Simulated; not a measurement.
**LiWS2: a trial structure relaxed**

Where does LiWS2 go from the start given, LiRhO2 type (R-3m, No. 166)?


Program: an electronic-structure code. Level of theory: DFT PBE, scalar-relativistic, plane waves, PAW. These are calculated values, not measurements.

1 further run of the same task is left out (set aside as unsound or not needed).

### 1 Starting point

It takes space group R-3m (No. 166, trigonal). The conventional cell has a = 3.726 Å, b = 3.726 Å, c = 17.642 Å, α = 90.00°, β = 90.00°, γ = 120.00°. Li (site symmetry -3m) has 6 S at 2.61 Å in its first shell of neighbours. W (site symmetry -3m) has 6 S at 2.61 Å in its first shell of neighbours. Around S (site symmetry 3m) lie 3 Li at 2.61 Å and 3 W at 2.61 Å.

As a file:

```
Li W S
1.0
     1.86288    1.07554    5.88063
    -1.86288    1.07554    5.88063
     0.00000   -2.15107    5.88063
Li W S
1 1 2
Direct
  0.50000 0.50000 0.50000
  0.00000 0.00000 0.00000
  0.25000 0.25000 0.25000
  0.75000 0.75000 0.75000
```

### 2 Quick check of gap, pressure and forces

The input, input.yaml:

```yaml
crystal:
  lattice:
    - [1.8628842644, 1.0755367315, 5.8806293773]
    - [-1.8628842644, 1.0755367315, 5.8806293773]
    - [0.0, -2.151073463, 5.8806293773]
  atoms:
    - { symbol: Li, position: [0.5, 0.5, 0.5] }
    - { symbol: W, position: [0.0, 0.0, 0.0] }
    - { symbol: S, position: [0.25, 0.25, 0.25] }
    - { symbol: S, position: [0.75, 0.75, 0.75] }
basis:
  ecutwfc: 420
kpoints:
  mp_grid: { grid: [6, 6, 6] }
hamiltonian:
  xc: pbe
scf:
  occupations: { method: gaussian, width: 0.1 }
  lower_state_search: "off"
output:
  forces: true
  stress: true
  eigenvalues: true
```

Run with:

```sh
$ dft run input.yaml --threads 1 --pin off --max-ram 2560MiB --backend cpu --events-out ev --progress --plain --runs-dir out
```

Output:

```text
[... 35 lines left out ...]
SCF 1 converged in 6 iterations: F = -12395.333373 eV  dr2 = 7.28e-8
SCF converged after 6 iterations
Free energy (F): -12395.333373 eV
Harris-Foulkes:  -12395.333373 eV  (|F-HF|=1.97e-8)
Internal energy: -12395.315765 eV  (E = F + TS)
E sigma→0 (E₀):  -12395.324569 eV
Entropy (-TS):   -0.017608 eV (-4.402 meV/atom)
Fermi energy:    9.768014 eV
--- Per-component energies (eV) ---
  E_band       = -308.439321
  E_kinetic    = 678.518443
  E_local      = -1581.580707  (includes V_loc(G=0)·N_el)
  E_nonlocal   = 24.833004
  E_hartree    = 570.403977
  E_xc         = -468.465064
  E_vxc        = -423.068519  (∫ρ·V_xc dr)
  E_paw        = -9784.175032  (= ΣΔE_a)
  E_vpaw       = -147.949385  (= ΣTr[D̂ρ^β])
  E_aug_tail   = -0.000048  (compensation charges beyond the density's cutoff)
  E_ewald      = -1834.850338
  E_smearing   = -0.017608  (= −TS)
  E_closure    = 0.000000  (closes the sum)
  Σ components = -12395.333373   (vs F -12395.333373, Δ=0.00e0)
--- Forces (eV/Å), atoms counted from 1 ---
  atom   1  Li     0.00000000    -0.00000000     0.00000000
  atom   2  W      0.00000000     0.00000000     0.00000000
  atom   3  S     -0.00000000     0.00000000     1.36808023
  atom   4  S     -0.00000000    -0.00000000    -1.36808023
  max |Σ_I F_I| component: 2.31e-18 eV/Å
--- Stress (GPa, compression-positive) ---
      -16.781574       0.000000       0.000000
        0.000000     -16.781574      -0.000000
        0.000000      -0.000000      -6.373702
  P = ⅓ Tr σ = -13.3123 GPa (-133.123 kbar)
--- Band table (eV; the first three rows and the last of 32) ---
  k-point 0: bands = ["-65.3113", "-37.2608", "-29.5235", "-29.5235", "-29.3802", "-5.0188", "-3.5650", "2.9764", "5.0805", "5.0805", "7.5711", "7.5711", "7.7692", "8.7432", "8.7432", "9.4103", "11.7401", "11.7401", "12.3410"]
  k-point 1: bands = ["-65.3110", "-37.2605", "-29.5374", "-29.5269", "-29.3779", "-4.7683", "-3.5707", "3.3203", "4.7612", "5.1641", "6.0786", "6.9583", "7.4336", "8.8330", "9.4514", "9.8346", "11.1925", "11.4913", "13.3665"]
  k-point 2: bands = ["-65.3103", "-37.2598", "-29.5651", "-29.5337", "-29.3734", "-4.2032", "-3.5651", "3.7812", "4.3594", "4.6755", "5.1615", "6.3076", "6.6044", "8.6100", "9.9356", "10.3482", "11.4471", "11.7934", "13.5163"]
  k-point 31: bands = ["-65.3113", "-37.2608", "-29.5235", "-29.5235", "-29.3802", "-4.7006", "-4.0495", "4.2948", "5.1490", "5.1490", "5.6997", "7.3890", "7.3890", "8.7644", "8.7644", "9.3122", "11.7035", "11.7035", "13.6288"]
```

Wall time 3 s (1 thread of Arm Neoverse V1, shared host); peak memory 0.34 GiB.

From the probe: pressure -13.3 GPa, largest force 1.37 eV/Å, gap on this mesh none (metal). Stress or forces are large, so a loose relaxation on a coarse mesh comes first.

### 3 Coarse relaxation

input.yaml, as its differences from that of step 2:

```diff
@@ -23 +23,6 @@
   eigenvalues: true
+relax:
+  adjacent_minimum: "off"
+  f_tol: 0.04
+  max_steps: 70
+  cell: { stress_tol: 0.4 }
```

Run with:

```sh
$ dft run input.yaml --threads 1 --pin off --max-ram 2560MiB --backend cpu --events-out ev --progress --plain --runs-dir out
```

Output:

```text
Warning: RAYON_NUM_THREADS=1 ignored (pool sized by the plan → 1); use --threads N
basis.fft_grid_basis auto: the FFT boxes are laid along the combinations [[1, 0, -1], [0, 1, -1], [0, 0, 1]] of the cell's own vectors, 3.726, 3.726 and 6.262 Å long. The dense box has 25×25×45 points. Along the cell's own vectors, as sized, it would have 45×45×45, 3.24 times as many. Of the 12 symmetry operations that the crystal satisfies within crystal.symmetry.tolerance (time reversal apart; of a slab, those that keep its plane) the dense box along the cell's own vectors carries 12, and the one as laid loses 8 of those. basis.fft_grid_basis: typed keeps the cell's own vectors: state it where this run's energies or levels are differenced outside the engine with another run's, or held beside a run that keeps those vectors.
Engine: dft, aarch64-unknown-linux-gnu
Pseudopotentials: kind: paw
Pseudopotential: Li, paw, valence charge 3, recommended cutoff 420 eV (normal), Li.paw
Pseudopotential: W, paw, valence charge 14, recommended cutoff 420 eV (normal), W.paw
Pseudopotential: S, paw, valence charge 6, recommended cutoff 420 eV (normal), S.paw
Functional definition: PBE
  parameter kappa = 0.804
  parameter beta = 0.06672455060314922
  exchange = pbe_x(kappa = kappa, mu = beta*pi^2/3)
  correlation = pbe_c(beta = beta)
Crystal: 4 atoms, lattice volume = 70.695 Å³
Basis set: ecut = 420 eV, 1399 PW (Γ), FFT grids on a1−a3, a2−a3, a3, exchange–correlation on 50×50×90 points (8 copies of the dense FFT grid, shifted against one another)
Bands: 19, of which v1, the nominal top of the filled ones, is band 15 counted from 1 (14 counted from 0)
Symmetry: 12 space group operations
Space group: R-3m (ITA 166), of the structure as read, at distance tolerance 4.1e-5 Å
k-points: 32 of 216
Non-local potential: Li, projectors of the file, l = 0: 3, l = 1: 2, l = 2: 1
Non-local potential: W, projectors of the file, l = 0: 3, l = 1: 2, l = 2: 2, l = 3: 1
Non-local potential: S, projectors of the file, l = 0: 2, l = 1: 2, l = 2: 2
PAW form: soft (Blöchl's): semilocal exchange-correlation on the pseudo side does not see the compensation charge
PAW one-centre angular grid: Li, 110 points (default); XC on 64 Gauss nodes
PAW one-centre angular grid: W, 590 points (default); XC on 64 Gauss nodes
PAW one-centre angular grid: S, 110 points (default); XC on 64 Gauss nodes
Initial density: superposition of atomic densities (neutral atoms: chi_scale 0, normalization atom), corrected by the library's trained network
Initial wavefunctions: pseudopotential atomic-orbital guess
Functional: x = pbe(κ = 0.804, μ = 0.2195149727645171), c = pbe(β = 0.06672455060314922)
SCF iter   1: F=—  HF=-12395.335378 eV  |F-HF|=—  |Δ(HF+E_count)|=         —  Δρ=4.27e-3  dr2=1.52e-2  ethr=1.77e-3  ⟨swp⟩=5.1  Hψ=3089  notcnv=0
preconditioner: auto → Kerker (q_TF=auto, 2.352 Å⁻¹)  [metal: Δε(μ)=0.033 eV  Ē_g=7.740 eV  σ=0.100 eV  W_gap=0.18  n_scr=16 (ndim 8)  ℏωp=19.3 eV  f_vac=0.000  D(μ)=3.41/eV (n_scr^D=28)]
SCF iter   2: F=—  HF=-12395.333230 eV  |F-HF|=—  |Δ(HF+E_count)|=   2.15e-3  Δρ=1.85e-3  dr2=1.44e-3  ethr=5.24e-5  ⟨swp⟩=1.1  Hψ=874  notcnv=0
SCF iter   3: F=—  HF=-12395.333330 eV  |F-HF|=—  |Δ(HF+E_count)|=   9.98e-5  Δρ=7.03e-4  dr2=2.68e-4  ethr=4.97e-6  ⟨swp⟩=1.5  Hψ=766  notcnv=0
SCF iter   4: F=—  HF=-12395.333361 eV  |F-HF|=—  |Δ(HF+E_count)|=   3.11e-5  Δρ=1.35e-4  dr2=2.15e-5  ethr=9.25e-7  ⟨swp⟩=2.6  Hψ=906  notcnv=0
SCF iter   5: F=—  HF=-12395.333373 eV  |F-HF|=—  |Δ(HF+E_count)|=   1.14e-5  Δρ=4.15e-5  dr2=2.03e-6  ethr=7.40e-8  ⟨swp⟩=2.2  Hψ=897  notcnv=0
SCF iter   6: F=-12395.333373 eV  HF=-12395.333373 eV  |F-HF|=1.97e-8  |Δ(HF+E_count)|=   1.58e-8  Δρ=1.05e-5  dr2=7.28e-8  ethr=3.45e-10  ⟨swp⟩=3.4  Hψ=2609  notcnv=0
SCF 1 converged in 6 iterations: F = -12395.333373 eV  dr2 = 7.28e-8
relax step   1: F+E_penalty+E_count = -12395.33337287 eV  Δ(F+E_penalty+E_count) = +0.000e0 eV  max|allowed force component| = 1.368e0 eV/Å  Δτ_max = 0.0000 Å  P = -13.312 GPa  Ω = 70.695 Å³  (6 SCF iters, dr2 threshold 1.00e-7 eV, accepted)
Crystal: 4 atoms, lattice volume = 63.916 Å³
Basis set: ecut = 420 eV, 1231 PW (Γ), FFT grids on a1−a3, a2−a3, a3, exchange–correlation on 50×50×90 points (8 copies of the dense FFT grid, shifted against one another)
Initial density: handed on by an earlier stage of this run
Initial wavefunctions: those handed on with the density
iter 1 solved again at ethr=1.60e-4 eV; its pass at ethr=3.10e-3 eV (dr2=4.64e-2 eV) is discarded
SCF iter   1: F=—  HF=-12395.900060 eV  |F-HF|=—  |Δ(HF+E_count)|=         —  Δρ=7.34e-3  dr2=4.66e-2  ethr=1.60e-4  ⟨swp⟩=1.0  Hψ=3827  notcnv=0
preconditioner: auto → Kerker (q_TF=auto, 2.392 Å⁻¹)  [metal: Δε(μ)=0.012 eV  Ē_g=8.570 eV  σ=0.100 eV  W_gap=0.07  n_scr=16 (ndim 8)  ℏωp=20.2 eV  f_vac=0.000  D(μ)=3.00/eV (n_scr^D=28)]
SCF iter   2: F=—  HF=-12395.892748 eV  |F-HF|=—  |Δ(HF+E_count)|=   7.31e-3  Δρ=4.18e-3  dr2=1.50e-2  ethr=1.60e-4  ⟨swp⟩=1.0  Hψ=608  notcnv=0
SCF iter   3: F=—  HF=-12395.889641 eV  |F-HF|=—  |Δ(HF+E_count)|=   3.11e-3  Δρ=8.33e-4  dr2=9.98e-4  ethr=5.18e-5  ⟨swp⟩=2.6  Hψ=886  notcnv=0
SCF iter   4: F=—  HF=-12395.889602 eV  |F-HF|=—  |Δ(HF+E_count)|=   3.93e-5  Δρ=3.30e-4  dr2=8.88e-5  ethr=3.44e-6  ⟨swp⟩=2.1  Hψ=730  notcnv=0
SCF iter   5: F=—  HF=-12395.889645 eV  |F-HF|=—  |Δ(HF+E_count)|=   4.30e-5  Δρ=8.81e-5  dr2=9.54e-6  ethr=3.06e-7  ⟨swp⟩=2.0  Hψ=828  notcnv=0
SCF iter   6: F=—  HF=-12395.889645 eV  |F-HF|=—  |Δ(HF+E_count)|=   1.17e-7  Δρ=2.57e-5  dr2=7.47e-7  ethr=3.29e-8  ⟨swp⟩=2.5  Hψ=981  notcnv=0
SCF iter   7: F=-12395.889645 eV  HF=-12395.889645 eV  |F-HF|=3.57e-9  |Δ(HF+E_count)|=   9.84e-9  Δρ=7.64e-6  dr2=4.47e-8  ethr=1.38e-9  ⟨swp⟩=5.6  Hψ=2482  notcnv=0
SCF 2 converged in 7 iterations: F = -12395.889645 eV  dr2 = 4.47e-8
relax step   2: F+E_penalty+E_count = -12395.88964497 eV  Δ(F+E_penalty+E_count) = -5.563e-1 eV  max|allowed force component| = 7.318e-1 eV/Å  Δτ_max = 0.1065 Å  P = +0.122 GPa  Ω = 63.916 Å³  energy of the carried Pulay correction = +7.481e-4 eV  (7 SCF iters, dr2 threshold 4.00e-7 eV, accepted)
Crystal: 4 atoms, lattice volume = 61.741 Å³
Basis set: ecut = 420 eV, 1221 PW (Γ), FFT grids on a1−a3, a2−a3, a3, exchange–correlation on 50×50×90 points (8 copies of the dense FFT grid, shifted against one another)
iter 1 solved again at ethr=6.56e-5 eV; its pass at ethr=3.10e-3 eV (dr2=1.90e-2 eV) is discarded
SCF iter   1: F=—  HF=-12396.136416 eV  |F-HF|=—  |Δ(HF+E_count)|=         —  Δρ=5.36e-3  dr2=1.82e-2  ethr=6.56e-5  ⟨swp⟩=1.2  Hψ=3962  notcnv=0
preconditioner: auto → none  [insulator: Δε(μ)=0.110 eV  Ē_g=8.665 eV  σ=0.100 eV  W_gap=0.54  n_scr=16 (ndim 8)  ℏωp=20.6 eV  f_vac=0.000  D(μ)=1.75/eV (n_scr^D=16)  ε∞_Penn≈6.7]
SCF iter   2: F=—  HF=-12396.134619 eV  |F-HF|=—  |Δ(HF+E_count)|=   1.80e-3  Δρ=2.51e-3  dr2=1.93e-3  ethr=6.29e-5  ⟨swp⟩=2.0  Hψ=776  notcnv=0
SCF iter   3: F=—  HF=-12396.134780 eV  |F-HF|=—  |Δ(HF+E_count)|=   1.61e-4  Δρ=1.21e-3  dr2=6.71e-4  ethr=6.67e-6  ⟨swp⟩=2.0  Hψ=852  notcnv=0
SCF iter   4: F=—  HF=-12396.134822 eV  |F-HF|=—  |Δ(HF+E_count)|=   4.21e-5  Δρ=2.36e-4  dr2=1.83e-5  ethr=2.31e-6  ⟨swp⟩=2.0  Hψ=804  notcnv=0
SCF iter   5: F=—  HF=-12396.134880 eV  |F-HF|=—  |Δ(HF+E_count)|=   5.72e-5  Δρ=3.44e-5  dr2=3.32e-7  ethr=6.30e-8  ⟨swp⟩=2.0  Hψ=851  notcnv=0
SCF iter   6: F=-12396.134880 eV  HF=-12396.134880 eV  |F-HF|=2.76e-10  |Δ(HF+E_count)|=   2.61e-7  Δρ=3.12e-6  dr2=3.44e-9  ethr=1.15e-9  ⟨swp⟩=2.8  Hψ=2380  notcnv=0
SCF 3 converged in 6 iterations: F = -12396.134880 eV  dr2 = 3.44e-9
relax step   3: F+E_penalty+E_count = -12396.13487993 eV  Δ(F+E_penalty+E_count) = -2.452e-1 eV  max|allowed force component| = 5.376e-2 eV/Å  Δτ_max = 0.0588 Å  P = +0.551 GPa  Ω = 61.741 Å³  energy of the carried Pulay correction = +1.004e-3 eV  (6 SCF iters, dr2 threshold 4.00e-7 eV, accepted)
[... 11 lines left out ...]
relax step   4: F+E_penalty+E_count = -12396.21327899 eV  Δ(F+E_penalty+E_count) = -7.840e-2 eV  max|allowed force component| = 1.554e-1 eV/Å  Δτ_max = 0.0055 Å  P = +1.130 GPa  Ω = 61.345 Å³  energy of the carried Pulay correction = +1.052e-3 eV  (6 SCF iters, dr2 threshold 4.00e-7 eV, accepted)
[... 11 lines left out ...]
relax step   5: F+E_penalty+E_count = -12396.24590019 eV  Δ(F+E_penalty+E_count) = -3.262e-2 eV  max|allowed force component| = 2.573e-1 eV/Å  Δτ_max = 0.0110 Å  P = -0.884 GPa  Ω = 61.278 Å³  energy of the carried Pulay correction = +1.060e-3 eV  (6 SCF iters, dr2 threshold 4.00e-7 eV, accepted)
[... 10 lines left out ...]
relax step   6: F+E_penalty+E_count = -12396.25069831 eV  Δ(F+E_penalty+E_count) = -4.798e-3 eV  max|allowed force component| = 1.904e-2 eV/Å  Δτ_max = 0.0180 Å  P = +0.260 GPa  Ω = 61.294 Å³  energy of the carried Pulay correction = +1.058e-3 eV  (6 SCF iters, dr2 threshold 4.00e-7 eV, accepted)
[... 12 lines left out ...]
relax step   7: F+E_penalty+E_count = -12396.25214420 eV  Δ(F+E_penalty+E_count) = -1.446e-3 eV  max|allowed force component| = 1.828e-2 eV/Å  Δτ_max = 0.0000 Å  P = +0.308 GPa  Ω = 61.294 Å³  stress off target by 5.26e-1 GPa  SCF on the basis re-selected at this cell (its energy is not comparable with the rows above)  (6 SCF iters)
[... 13 lines left out ...]
relax step   8: F+E_penalty+E_count = -12396.25238570 eV  Δ(F+E_penalty+E_count) = -2.415e-4 eV  max|allowed force component| = 3.664e-3 eV/Å  Δτ_max = 0.0021 Å  P = +0.058 GPa  Ω = 61.428 Å³  energy of the carried Pulay correction = -2.050e-5 eV  (6 SCF iters, dr2 threshold 4.00e-7 eV, accepted)
iter 1 solved again at ethr=6.35e-8 eV; its pass at ethr=3.10e-3 eV (dr2=1.84e-5 eV) is discarded
SCF iter   1: F=—  HF=-12396.252495 eV  |F-HF|=—  |Δ(HF+E_count)|=         —  Δρ=4.17e-5  dr2=2.53e-8  ethr=6.35e-8  ⟨swp⟩=3.0  Hψ=4658  notcnv=0
preconditioner: auto → none  [insulator: Δε(μ)=0.164 eV  Ē_g=8.631 eV  σ=0.100 eV  W_gap=0.66  n_scr=16 (ndim 8)  ℏωp=20.7 eV  f_vac=0.000  D(μ)=2.43/eV (n_scr^D=22)  ε∞_Penn≈6.7]
SCF iter   2: F=—  HF=-12396.252405 eV  |F-HF|=—  |Δ(HF+E_count)|=   8.93e-5  Δρ=2.08e-5  dr2=6.40e-9  ethr=8.74e-11  ⟨swp⟩=2.2  Hψ=1076  notcnv=0
iter 3 did not close the SCF: its close was put off for the readings that it lacked (scf_convergence_deferred on its scf_iter line)
SCF iter   3: F=-12396.252408 eV  HF=-12396.252408 eV  |F-HF|=4.26e-9  |Δ(HF+E_count)|=   2.65e-6  Δρ=1.22e-6  dr2=1.02e-9  ethr=2.21e-11  ⟨swp⟩=2.0  Hψ=1019  notcnv=0
iter 4 did not close the SCF: its close was put off for the readings that it lacked (scf_convergence_deferred on its scf_iter line)
SCF iter   4: F=-12396.252408 eV  HF=-12396.252408 eV  |F-HF|=5.46e-12  |Δ(HF+E_count)|=   4.79e-9  Δρ=3.25e-7  dr2=6.70e-11  ethr=3.51e-12  ⟨swp⟩=2.0  Hψ=807  notcnv=0
iter 5 did not close the SCF: its close was put off for the readings that it lacked (scf_convergence_deferred on its scf_iter line)
SCF iter   5: F=-12396.252408 eV  HF=-12396.252408 eV  |F-HF|=2.18e-11  |Δ(HF+E_count)|=  1.46e-11  Δρ=1.80e-7  dr2=1.22e-11  ethr=1.00e-12  ⟨swp⟩=1.0  Hψ=608  notcnv=0
iter 6 did not close the SCF: its close was put off for the readings that it lacked (scf_convergence_deferred on its scf_iter line)
SCF iter   6: F=-12396.252408 eV  HF=-12396.252408 eV  |F-HF|=1.82e-12  |Δ(HF+E_count)|=  2.00e-11  Δρ=1.99e-8  dr2=3.86e-13  ethr=1.00e-12  ⟨swp⟩=1.0  Hψ=608  notcnv=0
SCF iter   7: F=-12396.252408 eV  HF=-12396.252408 eV  |F-HF|=1.09e-11  |Δ(HF+E_count)|=  1.82e-12  Δρ=8.24e-9  dr2=3.17e-14  ethr=1.00e-12  ⟨swp⟩=1.0  Hψ=1345  notcnv=0
SCF 9 converged in 7 iterations: F = -12396.252408 eV  dr2 = 3.17e-14
relax step   9: F+E_penalty+E_count = -12396.25240813 eV  Δ(F+E_penalty+E_count) = -2.243e-5 eV  max|allowed force component| = 3.663e-3 eV/Å  Δτ_max = 0.0000 Å  P = +0.058 GPa  Ω = 61.428 Å³  stress off target by 9.50e-2 GPa  SCF on the basis re-selected at this cell (its energy is not comparable with the rows above)  (7 SCF iters)
basis re-selected at this cell: Δ(F+E_penalty+E_count) = -2.243e-5 eV, ΔP = -0.000 GPa vs the last step (what re-selecting the basis moved, of the pressure what is left beyond the Pulay correction that the steps carried, after the strain that the cell walked since its last selection, with what the two solves' SCF thresholds leave and, on support functions, any second-order correction that the steps lacked; it is no measure of the basis error at this ecutwfc). This SCF's stress stands 9.50e-2 GPa from its target on what of the cell is left free (relax.cell.stress_tol is 4.00e-1 GPa) and its largest allowed force component is 3.66e-3 eV/Å (relax.f_tol is 4.00e-2 eV/Å): within both
SCF converged after 7 iterations
Free energy (F): -12396.252408 eV
Harris-Foulkes:  -12396.252408 eV  (|F-HF|=1.09e-11)
Internal energy: -12396.240283 eV  (E = F + TS)
E sigma→0 (E₀):  -12396.246345 eV
Entropy (-TS):   -0.012125 eV (-3.031 meV/atom)
Fermi energy:    11.983486 eV
--- Per-component energies (eV) ---
  E_band       = -256.178560
  E_kinetic    = 690.383478
  E_local      = -1758.991292  (includes V_loc(G=0)·N_el)
  E_nonlocal   = 24.296969
  E_hartree    = 683.078301
  E_xc         = -473.558396
  E_vxc        = -429.876580  (∫ρ·V_xc dr)
  E_paw        = -9784.450254  (= ΣΔE_a)
  E_vpaw       = -148.147703  (= ΣTr[D̂ρ^β])
  E_aug_tail   = -0.000034  (compensation charges beyond the density's cutoff)
  E_ewald      = -1776.999055
  E_smearing   = -0.012125  (= −TS)
  E_closure    = -0.000000  (closes the sum)
  Σ components = -12396.252408   (vs F -12396.252408, Δ=0.00e0)
--- Forces (eV/Å), atoms counted from 1 ---
  atom   1  Li     0.00000000     0.00000000     0.00000000
  atom   2  W     -0.00000000     0.00000000    -0.00000000
  atom   3  S     -0.00000000    -0.00000000     0.00366327
  atom   4  S      0.00000000     0.00000000    -0.00366327
  max |Σ_I F_I| component: 2.31e-18 eV/Å
--- Stress (GPa, compression-positive) ---
        0.095031       0.000000       0.000000
        0.000000       0.095031       0.000000
        0.000000       0.000000      -0.016582
  P = ⅓ Tr σ = 0.0578 GPa (0.578 kbar)
--- Band table (eV; the first three rows and the last of 32) ---
  k-point 0: bands = ["-63.0743", "-35.2385", "-27.3464", "-27.2019", "-27.2019", "-3.9469", "-2.6631", "3.7493", "7.7381", "7.7381", "8.0889", "9.7603", "10.7024", "10.7024", "10.9982", "10.9982", "14.3156", "14.3156", "15.5024"]
  k-point 1: bands = ["-63.0710", "-35.2368", "-27.3342", "-27.2716", "-27.2183", "-3.5287", "-2.5051", "4.2731", "6.4893", "7.8474", "8.2342", "8.6851", "9.6068", "9.9978", "11.3799", "12.0934", "13.6287", "14.1800", "16.1856"]
  k-point 2: bands = ["-63.0645", "-35.2333", "-27.4088", "-27.3094", "-27.2511", "-2.5841", "-2.0662", "5.0208", "5.5488", "6.0502", "7.5852", "7.7516", "9.3375", "9.4585", "12.3175", "12.8697", "14.2263", "14.3459", "15.9880"]
  k-point 31: bands = ["-63.0743", "-35.2385", "-27.3465", "-27.2019", "-27.2019", "-3.8402", "-2.8458", "4.4120", "6.6393", "7.7481", "7.7481", "10.6460", "10.6609", "10.6609", "11.0080", "11.0080", "14.3070", "14.3070", "16.5167"]
--- Relaxed structure (7 steps of the walk, 7 accepted, 2 SCFs on fresh bases) ---
  F+E_penalty+E_count = -12396.25240813 eV   max|allowed force component| = 3.663e-3 eV/Å   (the final SCF, on the basis selected at the relaxed cell)
  cell:  # Å, volume = 61.4282 Å³
    - [1.6166242012918683, 0.9333584177943236, 6.7851383619992784]
    - [-1.6166242012918683, 0.9333584177943236, 6.7851383619992784]
    - [-2.1842845461024987e-33, -1.8667168355886474, 6.7851383619992784]
  atoms:
    - { symbol: Li, position: [0.5000000000000001, 0.5000000000000001, 0.5] }
    - { symbol: W, position: [-1.2905787323878416e-19, -1.2905787323878423e-19, -1.2905787323878397e-19] }
    - { symbol: S, position: [0.2535300932342349, 0.2535300932342349, 0.25353009323423487] }
    - { symbol: S, position: [0.7464699067657652, 0.7464699067657652, 0.7464699067657652] }
```

Run time: 25 s. Hardware: 1 thread of Arm Neoverse V1, shared host; peak memory 0.36 GiB.

Step by step:

| step | E - E(step 1) (eV/cell) | largest force component (eV/Å) | pressure (GPa) | volume (Å³) |
| --- | --- | --- | --- | --- |
| 1 | 0.0000 | 1.3681 | -13.31 | 70.69 |
| 2 | -0.5563 | 0.7318 | 0.12 | 63.92 |
| 3 | -0.8015 | 0.0538 | 0.55 | 61.74 |
| 4 | -0.8799 | 0.1554 | 1.13 | 61.34 |
| 5 | -0.9125 | 0.2573 | -0.88 | 61.28 |
| 6 | -0.9173 | 0.0190 | 0.26 | 61.29 |
| 7 | -0.9188 | 0.0183 | 0.31 | 61.29 |
| 8 | -0.9190 | 0.0037 | 0.06 | 61.43 |
| 9 | -0.9190 | 0.0037 | 0.06 | 61.43 |

Step 1 is the start. Steps 7, 9 each repeat the geometry before them on a plane-wave basis chosen anew, so the energy can jump there without any move.

Lengths and angles in the start's conventional setting:

|  | before | after | change |
| --- | --- | --- | --- |
| a (Å) | 3.726 | 3.233 | -13.2 % |
| b (Å) | 3.726 | 3.233 | -13.2 % |
| c (Å) | 17.642 | 20.355 | +15.4 % |
| volume (Å³/atom) | 17.67 | 15.36 | -13.1 % |
| shortest distance (Å) | 2.605 | 2.475 | -5.0 % |
| space group (0.01 Å) | R-3m | R-3m | same |

Forces and stress were held to the start's 12 operations: a distortion of lower symmetry was not tested.

(Continued in part 2 of 2.)
